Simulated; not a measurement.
# AlCoTe3: from a guess to a relaxed structure, part 2 of 2

The task: take a trial cell of AlCoTe3 to zero force and stress.

DFT PBE, scalar-relativistic, plane waves, PAW.

## Step 4: Full relaxation

The end of the coarse run is made exact in the group found at a tolerance of 0.06 Å and reduced to its primitive cell.

Input file input.yaml:

```yaml
crystal:
  lattice:
    - [5.2896717281, 0.0, 0.0]
    - [0.0, 5.2896717281, 0.0]
    - [0.0, 0.0, 5.2896717281]
  atoms:
    - { symbol: Al, position: [0.5, 0.5, 0.5] }
    - { symbol: Co, position: [0.0, 0.0, 0.0], spin: 2.6 }
    - { symbol: Te, position: [0.0, 0.5, 0.5] }
    - { symbol: Te, position: [0.5, 0.0, 0.5] }
    - { symbol: Te, position: [0.5, 0.5, 0.0] }
basis:
  ecutwfc: 420
kpoints:
  mp_grid: { grid: [8, 8, 8] }
hamiltonian:
  xc: pbe
scf:
  occupations: { method: gaussian, width: 0.1 }
output:
  forces: true
  stress: true
  eigenvalues: true
  populations: true
magnetization:
  spin_polarized: true
relax:
  adjacent_minimum: "off"
  f_tol: 0.01
  max_steps: 80
  cell: { stress_tol: 0.05 }
```

On the command line:

```
dft run input.yaml --threads 1 --pin off --max-ram 2048MiB --backend cpu --events-out ev --progress --plain --runs-dir out
```

The program printed, cut to the lines that bear on the results:

```text
Warning: RAYON_NUM_THREADS=1 ignored (pool sized by the plan → 1); use --threads N
[...]
Pseudopotentials: kind: paw
Pseudopotential: Al, paw, valence charge 3, recommended cutoff 420 eV (normal), Al.paw
Pseudopotential: Co, paw, valence charge 17, recommended cutoff 420 eV (normal), Co.paw
Pseudopotential: Te, paw, valence charge 16, recommended cutoff 420 eV (normal), Te.paw
Functional definition: PBE
[...]
Crystal: 5 atoms, lattice volume = 148.008 Å³
Basis set: ecut = 420 eV, 2945 PW (Γ), exchange–correlation on 72×72×72 points (8 copies of the dense FFT grid, shifted against one another)
Bands: 43, of which v1, the nominal top of the filled ones, is band 34 counted from 1 (33 counted from 0)
Symmetry: 48 space group operations
Space group: Pm-3m (ITA 221), of the structure as read, at distance tolerance 5.3e-5 Å
[...]
--- Relaxed structure (2 steps of the walk, 2 accepted, 1 SCFs on fresh bases) ---
  F+E_penalty+E_count = -26599.35754769 eV   max|allowed force component| = 2.498e-30 eV/Å   (the final SCF, on the basis selected at the relaxed cell)
  cell:  # Å, volume = 148.5975 Å³
    - [5.296681361635206, -2.8086478355647186e-35, 0.0]
    - [-2.8086478355647186e-35, 5.296681361635206, 0.0]
    - [9.62964972193618e-35, 0.0, 5.296681361635206]
  atoms:
    - { symbol: Al, position: [0.5, 0.5, 0.5] }
    - { symbol: Co, position: [-9.718615618974667e-37, -4.1481895934647964e-38, 5.67709375791325e-37] }
    - { symbol: Te, position: [-9.718615618974674e-37, 0.5, 0.5] }
    - { symbol: Te, position: [0.5, -2.4296539047436684e-37, 0.5] }
    - { symbol: Te, position: [0.5, 0.5, -2.8563248343571882e-37] }
--- Löwdin populations: 5 sites ---
  site symbol       q [e]    m [muB]
     0     Al      3.0222    -0.0024
     1     Co     16.4253     2.3906
     2     Te     16.0571     0.0407
     3     Te     16.0571     0.0407
     4     Te     16.0571     0.0407
  spilling = 0.005607 (of n_electrons = 68.000000)
```

Wall time 1.8 min (1 thread of Arm Neoverse V1, shared host); peak memory 0.64 GiB.

Step by step:

| step | E - E(step 1) (eV/cell) | largest force component (eV/Å) | pressure (GPa) | volume (Å³) |
| --- | --- | --- | --- | --- |
| 1 | 0.0000 | 0.0000 | 0.17 | 148.01 |
| 2 | -0.0002 | 0.0000 | 0.01 | 148.60 |
| 3 | -0.0003 | 0.0000 | 0.01 | 148.60 |

Step 1 is the start. Step 3 repeats the geometry before it on a plane-wave basis chosen anew for that cell, so its energy need not be comparable with the rows above.

|  | before | after | change |
| --- | --- | --- | --- |
| a (Å) | 5.290 | 5.297 | +0.1 % |
| b (Å) | 5.290 | 5.297 | +0.1 % |
| c (Å) | 5.290 | 5.297 | +0.1 % |
| volume (Å³/atom) | 29.60 | 29.72 | +0.4 % |
| shortest distance (Å) | 2.645 | 2.648 | +0.1 % |
| space group (0.01 Å) | Pm-3m | Pm-3m | same |

Forces and stress were held to the start's 48 operations: a distortion of lower symmetry was not tested.

Site by site:

```
atom  moment in the atom's sphere (μB)  Löwdin electrons
 Al1                              0.00              3.02
 Co2                              2.38             16.43
 Te3                              0.02             16.06
 Te4                              0.02             16.06
 Te5                              0.02             16.06
```

The Löwdin counts miss 0.38 of the 68 electrons, which the atomic orbitals do not span, so they are no charges.

## Step 5: Summary of results

What follows sums up all 2 parts. Changes of volume or cell count from the first structure of part 1.

| quantity | value |
| --- | --- |
| symmetry at the end (tolerance 0.05 Å) | space group Pm-3m (No. 221) |
| conventional cell | a = 5.297 Å, b = 5.297 Å, c = 5.297 Å, α = 90.00°, β = 90.00°, γ = 90.00° |
| volume | 29.72 Å³/atom |
| energy over the elements | +0.84 eV/atom |
| gap on the mesh | none (metal) |
| total moment | 2.51 μB/cell |

In words: The space group Pm-3m (No. 221) is kept, and the volume per atom grows by 33.7 % from the first guess. With a positive formation energy it can't be a ground state. No finished test with a distortion of lower symmetry is shown, so the end may be a saddle point. Spin-orbit coupling is left out for Te. Other magnetic orders were not searched.
